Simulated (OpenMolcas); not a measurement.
# CH5FGeO (SMILES [CH3][GeH]([OH])[F]), step by step

Wanted: a single-point energy (HF/ANO-R0), then the energy (CASSCF(2,2)/ANO-R1), then an energy scan (CASPT2(2,2)/ANO-R1), then the energy along one coordinate (SC-NEVPT2(2,2)/ANO-R1), then an energy scan (MC-PDFT[tPBE](2,2)/ANO-R1) of CH5FGeO. 

Program for the calculation: OpenMolcas 26.06.

## (1) Starting point

The species is CH5FGeO (9 atoms), meant as a singlet with charge 0. As SMILES, `[CH3][GeH]([OH])[F]`. The coordinates come from a PBE0-D4/def2-TZVP relaxation. This is one conformer, not always the lowest.

Bond lengths: C1–Ge2 1.923 Å, Ge2–O3 1.766 Å, Ge2–F4 1.745 Å, C1–H5 1.090 Å, C1–H6 1.091 Å, C1–H7 1.090 Å, Ge2–H8 1.538 Å, O3–H9 0.960 Å. Some angles: C1–Ge2–O3 107.0°, C1–Ge2–F4 108.4°, O3–Ge2–F4 106.8°, C1–Ge2–H8 118.4°, O3–Ge2–H8 111.2°, F4–Ge2–H8 104.4°, Ge2–C1–H5 108.9°, Ge2–C1–H6 110.1°, Ge2–C1–H7 110.2°, Ge2–O3–H9 113.6°.

## (2) A single-point energy at HF/ANO-R0 (sfX2C) (run 1)

coord.xyz reads:

```xyz
9

C     -0.669000     0.976900    -0.584200
Ge     0.088300    -0.643700     0.121500
O      1.270000    -0.170700     1.345500
F      0.974400    -1.438600    -1.153800
H      0.138900     1.624900    -0.924600
H     -1.237900     1.493500     0.189700
H     -1.327100     0.751300    -1.423500
H     -0.865500    -1.725100     0.656800
H      1.716500    -0.914700     1.755500
```

step1.inp reads:

```
* CH5FGeO Hartree-Fock

&GATEWAY
  Coord=coord.xyz
  Basis=ANO-R0
  Group=NoSym

&SEWARD

&SCF
  PrOrbitals=0

&LOCALISATION
  Occupied
  Freeze
  Pipek-Mezey

&LOCALISATION
  FileOrb=$Project.LocOrb
  Virtual
  Pipek-Mezey
```

Launch:

```
$ export MOLCAS_MEM=1860
$ pymolcas step1.inp > step1.log
```

The log of the run, cut to the lines that bear on the results:

```text
--- Start Module: gateway ---
[...]
--- Stop Module: gateway /rc=_RC_ALL_IS_WELL_ ---
[...]
      Basis functions           38
[...]
       Convergence after  12 Iterations
[...]
::    Total SCF energy                              -2311.7027339419
[...]
      Total spin, S                                     0.0000000000
[...]
      Total electronic charge=   60.000000
      Total            charge=   -0.000000
[...]
      Dipole Moment (debye):
      Origin of the operator (angstrom)=    0.2837   -0.5135    0.0145
                   X=  6.6540E-01               Y=  2.7441E-01               Z=  5.2938E-01           Total=  8.9348E-01
      Quadrupole Moment (debye*angstrom):
[...]
--- Start Module: localisation ---
[...]
--- Stop Module: localisation /rc=_RC_ALL_IS_WELL_ ---
--- Start Module: localisation ---
[...]
--- Stop Module: localisation /rc=_RC_ALL_IS_WELL_ ---
[...]
```

Run time: 7.2 s. Hardware: 1 thread of AMD EPYC 7R43 (Zen 3), shared host; peak memory 0.4 GiB.

## (3) A single-point energy at CASSCF(2,2)/ANO-R1 (sfX2C, RICD fitting) (run 2)

coord.xyz is that of step 2.

step2.inp reads:

```
* CH5FGeO CASSCF
&gateway
coord = coord.xyz
basis = ANO-R0
group = NoSym
&seward
&rasscf
fileorb = $CurrDir/step1.LocOrb
alter = 2
1 20 30
1 31 35
spin = 1
nactel = 2 0 0
inactive = 29
ras2 = 2
orblisting = Nothing
>>> COPY $Project.RunFile RUNFIL1
>>> COPY $Project.RasOrb INPORB
&gateway
coord = coord.xyz
basis = ANO-R1
group = NoSym
ricd
&seward
>>> COPY $Project.RunFile RUNFIL2
&expbas
&rasscf
fileorb = $Project.ExpOrb
spin = 1
nactel = 2 0 0
inactive = 29
ras2 = 2
orblisting = Nothing
orbappear = Compact
```

Launch:

```
$ export MOLCAS_MEM=1860
$ pymolcas step2.inp > step2.log
```

The log of the run, cut to the lines that bear on the results:

```text
--- Start Module: gateway ---
[...]
      Basis functions           38
[...]
      Number of active orbitals                  2
[...]
      Spin quantum number                      0.0
[...]
      Active orbitals                            2
[...]
      Number of CSFs                             3
[...]
      Number of root(s) required                 1
[...]
      Convergence after 15 iterations
[...]
      printout of CI-coefficients larger than  0.05 for root  1
      energy=   -2311.713382
      conf/sym  11     Coeff  Weight
             1  20   0.99573 0.99147
             3  02  -0.09236 0.00853
      Natural orbitals and occupation numbers for root  1
      sym 1:   1.982939   0.017061
      ************************************************************************************************************************
      *                                                    Final results                                                     *
[...]
::    RASSCF root number  1 Total energy:  -2311.71338156
[...]
      Basis functions          106
[...]
      Convergence after 14 iterations
[...]
::    RASSCF root number  1 Total energy:  -2312.54249259
[...]
      Total electronic charge=   60.000000
      Total            charge=   -0.000000
[...]
```

Run time: 26 s. Hardware: 1 thread of AMD EPYC 7R43 (Zen 3), shared host; peak memory 0.4 GiB.

## (4) The energy along one coordinate at CASPT2(2,2)/ANO-R1 (sfX2C, RICD fitting, ipea shift 0.25 Eh, pt2 variant SS) (run 3)

step3.input reads:

```
* CH5FGeO CASPT2
>>> EXPORT MOLCAS_PRINT=2
>>> COPY $CurrDir/step2.RasOrb $Project.RasOrb
>>> ForEach K in (1, 2, 3, 4, 5, 6, 7, 8, 9)
&gateway
coord=$CurrDir/point$K.xyz
basis=ANO-R1
group=NoSym
ricd
&seward
&rasscf
fileorb=$Project.RasOrb
spin=1
nactel=2 0 0
inactive=29
ras2=2
orblisting=Nothing
orbappear=Compact
&caspt2
imaginary=0.2
frozen=12
>>> EndDo
```

Launch:

```
$ export MOLCAS_MEM=1860
$ pymolcas step3.input > step3.log
```

The log of the run:

```text
--- Start Module: gateway ---

                                              &GATEWAY

                       available to each process: 1.9 GB of memory, 1 thread

++    Symmetry information:
      ---------------------

                    Character Table for C1

                             E
                    a        1  x, y, xy, Rz, z, xz, Ry, yz, Rx, I
--

++    Basis set information:
      ----------------------

      Basis set label: C.ANO-R...3S2P1D.

      Electronic valence basis set:
      ------------------
      Associated Effective Charge   6.000000 au
      Associated Actual Charge      6.000000 au
      Nuclear Model: Finite nucleus - Gaussian distribution
        Gaussian exponent, Xi/bohr**(-2):  6.80775E+08

      Shell  nPrim  nBasis  Cartesian Spherical Contaminant
         s      12       3        X
         p       7       2        X
         d       3       1                 X

      Basis set label: GE.ANO-R...5S4P3D1F.

      Electronic valence basis set:
      ------------------
      Associated Effective Charge  32.000000 au
      Associated Actual Charge     32.000000 au
      Nuclear Model: Finite nucleus - Gaussian distribution
        Gaussian exponent, Xi/bohr**(-2):  2.52356E+08

      Shell  nPrim  nBasis  Cartesian Spherical Contaminant
         s      20       5        X
         p      15       4        X
         d       9       3                 X
         f       6       1                 X

      Basis set label: O.ANO-R...3S2P1D.

      Electronic valence basis set:
      ------------------
      Associated Effective Charge   8.000000 au
      Associated Actual Charge      8.000000 au
      Nuclear Model: Finite nucleus - Gaussian distribution
        Gaussian exponent, Xi/bohr**(-2):  5.86314E+08

      Shell  nPrim  nBasis  Cartesian Spherical Contaminant
         s      13       3        X
         p       8       2        X
         d       4       1                 X

      Basis set label: F.ANO-R...3S2P1D.

      Electronic valence basis set:
      ------------------
      Associated Effective Charge   9.000000 au
      Associated Actual Charge      9.000000 au
      Nuclear Model: Finite nucleus - Gaussian distribution
        Gaussian exponent, Xi/bohr**(-2):  5.35469E+08

      Shell  nPrim  nBasis  Cartesian Spherical Contaminant
         s      13       3        X
         p       8       2        X
         d       4       1                 X

      Basis set label: H.ANO-R...2S1P.

      Electronic valence basis set:
      ------------------
      Associated Effective Charge   1.000000 au
      Associated Actual Charge      1.000000 au
      Nuclear Model: Finite nucleus - Gaussian distribution
        Gaussian exponent, Xi/bohr**(-2):  2.12482E+09

      Shell  nPrim  nBasis  Cartesian Spherical Contaminant
         s       7       2        X
         p       4       1        X
--

++    Molecular structure info:
      -------------------------

                    ************************************************
                    **** Cartesian Coordinates / bohr, angstrom ****
                    ************************************************

     Center  Label                x              y              z                     x              y              z
        1      C1              -1.111337       1.968703      -1.168397             -0.588094       1.041793      -0.618289
        2      GE2              0.319753      -1.093787       0.165183              0.169206      -0.578807       0.087411
        3      O3               2.552842      -0.199946       2.478208              1.350906      -0.105807       1.311411
[... 5 lines of this table left out ...]
        9      H9               3.396605      -1.605902       3.252995              1.797406      -0.849807       1.721411

                    ***************************************
                    *    InterNuclear Distances / bohr    *
                    ***************************************

               1 C1            2 GE2           3 O3            4 F4            5 H5            6 H6
    1 C1       0.000000
    2 GE2      3.633910        0.000000
    3 O3       5.605977        3.337023        0.000000
    4 F4       5.624864        3.296708        5.325358        0.000000
[... 4 lines of this table left out ...]
    9 H9       7.255898        4.389062        1.813545        5.759546        7.529602        7.786872

               7 H7            8 H8            9 H9
    7 H7       0.000000
    8 H8       6.173733        0.000000
    9 H9       8.892782        5.519364        0.000000

                    *******************************************
                    *    InterNuclear Distances / angstrom    *
                    *******************************************

               1 C1            2 GE2           3 O3            4 F4            5 H5            6 H6
    1 C1       0.000000
    2 GE2      1.922982        0.000000
    3 O3       2.966555        1.765877        0.000000
    4 F4       2.976550        1.744543        2.818058        0.000000
[... 4 lines of this table left out ...]
    9 H9       3.839656        2.322592        0.959687        3.047821        3.984494        4.120635

               7 H7            8 H8            9 H9
    7 H7       0.000000
    8 H8       3.266999        0.000000
    9 H9       4.705858        2.920721        0.000000

[... 147 lines left out ...]
      Convergence after 10 iterations
[... 12 lines left out ...]
      conf/sym  11     Coeff  Weight
[... 14 lines left out ...]
      RASSCF energy for state  1                  -2312.53098874
[... 42 lines left out ...]
      Dipole Moment (debye):
[... 115 lines left out ...]
      Imaginary shift                            0.20
[... 51 lines left out ...]
      Total energy:           -2313.5297014197
[... 303 lines left out ...]
                                         RASSCF iterations: Energy and convergence statistics
[... 22 lines left out ...]
      energy=   -2312.542489
[... 11 lines left out ...]
++    Final optimization conditions:
[... 17 lines left out ...]
      Von Neumann Entropy (Root   1) =  0.06893
[... 102 lines left out ...]
 ###    WARNING: User changed nr of frozen orbitals.                         ###
[... 89 lines left out ...]
      Reference energy:       -2312.5424894421
[... 238 lines left out ...]
      Nuclear repulsion energy =  316.45951031
[... 90 lines left out ...]
      printout of CI-coefficients larger than  0.05 for root  1
[... 9 lines left out ...]
      *                                                    Final results                                                     *
[... 19 lines left out ...]
::    RASSCF root number  1 Total energy:  -2312.53822650
[... 91 lines left out ...]
      Spin density orbitals for root   1 are written to the SPDORB.1 file
[... 98 lines left out ...]
  FINAL CASPT2 RESULT:
[... 25 lines left out ...]
::    CASPT2 Root  1     Total energy:  -2313.53538324
[... 302 lines left out ...]
      Note: transformation to natural orbitals
[... 8 lines left out ...]
      Natural orbitals and occupation numbers for root  1
[... 20 lines left out ...]
      Final state energy(ies):
[... 93 lines left out ...]
      Natural orbitals for root   1 are written to the RASORB.1 file
[... 72 lines left out ...]
 Compute H0 matrices for state    1
[... 34 lines left out ...]
      Reference weight:           0.82488
[... 313 lines left out ...]
      Convergence after 10 iterations
[... 12 lines left out ...]
      conf/sym  11     Coeff  Weight
[... 14 lines left out ...]
      RASSCF energy for state  1                  -2312.48297875
[... 42 lines left out ...]
      Dipole Moment (debye):
[... 115 lines left out ...]
      Imaginary shift                            0.20
[... 49 lines left out ...]
      Total energy:           -2313.4766398342
[... 302 lines left out ...]
                                         RASSCF iterations: Energy and convergence statistics
[... 22 lines left out ...]
      energy=   -2312.443273
[... 11 lines left out ...]
++    Final optimization conditions:
[... 17 lines left out ...]
      Von Neumann Entropy (Root   1) =  0.37709
[... 102 lines left out ...]
 ###    WARNING: User changed nr of frozen orbitals.                         ###
[... 87 lines left out ...]
      Reference energy:       -2312.4432725964
[... 237 lines left out ...]
      Nuclear repulsion energy =  313.17894193
[... 90 lines left out ...]
      printout of CI-coefficients larger than  0.05 for root  1
[... 9 lines left out ...]
      *                                                    Final results                                                     *
[... 19 lines left out ...]
::    RASSCF root number  1 Total energy:  -2312.40947710
[... 91 lines left out ...]
      Spin density orbitals for root   1 are written to the SPDORB.1 file
[... 96 lines left out ...]
  FINAL CASPT2 RESULT:
[... 26 lines left out ...]
::    CASPT2 Root  1     Total energy:  -2313.39730689
[... 300 lines left out ...]
      Note: transformation to natural orbitals
[... 8 lines left out ...]
      Natural orbitals and occupation numbers for root  1
[... 20 lines left out ...]
      Final state energy(ies):
[... 93 lines left out ...]
      Natural orbitals for root   1 are written to the RASORB.1 file
[... 72 lines left out ...]
 Compute H0 matrices for state    1
[... 32 lines left out ...]
      Reference weight:           0.82589
[... 311 lines left out ...]
      Convergence after  9 iterations
[... 12 lines left out ...]
      conf/sym  11     Coeff  Weight
[... 14 lines left out ...]
      RASSCF energy for state  1                  -2312.37653654
[... 42 lines left out ...]
      Dipole Moment (debye):
[... 29 lines left out ...]
      Natural Bond Order analysis for root number:  1

++    Natural Bond Order analysis
      ---------------------------
      Based on LoProp computed density
      -------------------------------------------------------------------------------------
      Atom A       Atom B       Bond Order
      -------------------------------------------------------------------------------------
      NBO located      0.998 non-bonded electrons on atom C1
      NBO located      1.003 non-bonded electrons on atom GE2
      NBO located      0.997 non-bonded electrons on atom GE2
      NBO located      1.001 non-bonded electrons on atom GE2
      NBO located      0.998 non-bonded electrons on atom GE2
      NBO located      0.998 non-bonded electrons on atom GE2
      NBO located      0.998 non-bonded electrons on atom GE2
      NBO located      0.998 non-bonded electrons on atom GE2
      NBO located      0.999 non-bonded electrons on atom GE2
      NBO located      1.000 non-bonded electrons on atom GE2
      NBO located      1.000 non-bonded electrons on atom GE2
      NBO located      1.000 non-bonded electrons on atom GE2
      NBO located      1.000 non-bonded electrons on atom GE2
      NBO located      1.000 non-bonded electrons on atom GE2
      NBO located      1.000 non-bonded electrons on atom GE2
      NBO located      0.999 non-bonded electrons on atom O3
      NBO located      1.000 non-bonded electrons on atom F4
      The remaining   15.292 electrons are to be considered as diffuse
--

--

      Average orbitals are written to the RASORB file
      Natural orbitals for root   1 are written to the RASORB.1 file
      Spin density orbitals for root   1 are written to the SPDORB.1 file

--- Stop Module: rasscf /rc=_RC_ALL_IS_WELL_ ---
--- Module rasscf spent 5 seconds ---

--- Start Module: caspt2 ---

                                              &CASPT2

                       available to each process: 1.9 GB of memory, 1 thread

 ###############################################################################
 ###    WARNING: User changed nr of frozen orbitals.                         ###
 ###############################################################################

++    Wave function specifications:
      -----------------------------

      Number of closed shell electrons          34
      Number of electrons in active shells       2
      Max number of holes in RAS1 space          0
      Max number of electrons in RAS3 space      0
      Number of inactive orbitals               17
      Number of active orbitals                  2
      Number of secondary orbitals              75
      Spin quantum number                      0.0
      State symmetry                             1
      Number of CSFs                             3
      Number of CASSCF root(s) available         1
      CASPT2 state passed to geometry opt.       1
      A file JOBMIX will be created
      This is a CASSCF or RASSCF reference function
--

++    Orbital specifications:
      -----------------------

      Symmetry species                           1
                                                 a
      Frozen orbitals                           12
      Inactive orbitals                         17
      Active orbitals                            2
      Secondary orbitals                        75
      Deleted orbitals                           0
      Number of basis functions                106
--

++    CASPT2 specifications:
      ----------------------

      Type of calculation                        SS-CASPT2
      Fock operator                              state-specific
      IPEA shift                                 0.25
      Real shift                                 0.00
      Imaginary shift                            0.20
      The input orbitals will be transformed to quasi-canonical
--

--------------------------------------------------------------------------------
 Estimated memory requirements:
  POLY3 :                   250070
  RHS:                     1157444
  SIGMA :                  1122100
  PRPCTL:                        0
 Available workspace:    232482688

++ CASPT2 computation for group   1

********************************************************************************
 Multi-State initialization phase begins for group   1
--------------------------------------------------------------------------------
********************************************************************************
 Compute H0 matrices for state    1
--------------------------------------------------------------------------------
--------------------------------------------------------------------------------
 H0 matrices have been computed.

********************************************************************************
  CASPT2 EQUATION SOLUTION
--------------------------------------------------------------------------------

  Total nr of CASPT2 parameters:
   Before reduction:     1070906
   After  reduction:     1056337

 Variance of |WF0>:       7.4623054676

 The contributions to the second order correlation energy in atomic units.
-----------------------------------------------------------------------------------------------------------------------------
  IT.      VJTU        VJTI        ATVX        AIVX        VJAI        BVAT        BJAT        BJAI        TOTAL       RNORM
-----------------------------------------------------------------------------------------------------------------------------
   1     0.000000   -0.000050   -0.000000   -0.006052   -0.007547   -0.000205   -0.032954   -0.932748   -0.979555    0.001282
   2     0.000000   -0.000051   -0.000000   -0.006097   -0.007551   -0.000205   -0.032987   -0.932758   -0.979650    0.000137
   3     0.000000   -0.000051   -0.000000   -0.006098   -0.007551   -0.000205   -0.032987   -0.932757   -0.979648    0.000019
   4     0.000000   -0.000051   -0.000000   -0.006098   -0.007551   -0.000205   -0.032986   -0.932757   -0.979647    0.000002
-----------------------------------------------------------------------------------------------------------------------------

  FINAL CASPT2 RESULT:

      Reference energy:       -2312.3765365447
      E2 (Non-variational):      -0.9796471204
      Shift correction:          -0.0026854931
      E2 (Variational):          -0.9823326135
      Total energy:           -2313.3588691582
      Residual norm:              0.0000002801
      Reference weight:           0.82688

      Contributions to the CASPT2 correlation energy
      Active & Virtual Only:         -0.0002045852
      One Inactive Excited:          -0.0390841304
      Two Inactive Excited:          -0.9403584047

++ Denominators, etc.
--------------------------------------------------------------------------------------------------------------
 Report on small energy denominators, large coefficients, and large energy contributions.
CASE  SYMM ACTIVE-MIX  NON-ACTIVE INDICES          DENOMINATOR     RHS VALUE       COEFFICIENT     CONTRIBUTION
BJAIM    1  Se1.100 In1.015 Se1.104 In1.016        16.34014153     -0.35209424      0.02154462     -0.00758574
--

   (Skipping property calculation,
    use PROP keyword to activate)
--

  Total CASPT2 energies:
::    CASPT2 Root  1     Total energy:  -2313.35886916

  A NEW JOBIPH FILE NAMED 'JOBMIX' IS PREPARED.
********************************************************************************
--- Stop Module: caspt2 /rc=_RC_ALL_IS_WELL_ ---
--- Module caspt2 spent 2 seconds ---

>>> END FOREACH

.##################.
.# Happy landing! #.
.##################.

    Timing: Wall=177.74 User=160.20 System=15.19
```

Run time: 3 min. Hardware: 1 thread of AMD EPYC 7R43 (Zen 3), shared host; peak memory 0.16 GiB.

The scan, from its lowest point:

```
H5–C1 (Å)  energy (kJ/mol)
    0.981             28.3
    1.090              0.0
    1.199             13.4
    1.363             70.6
    1.581            167.6
    1.853            279.1
    2.180            375.9
    2.616            444.6
    3.271            476.8
```

[end of part 1 of 3]
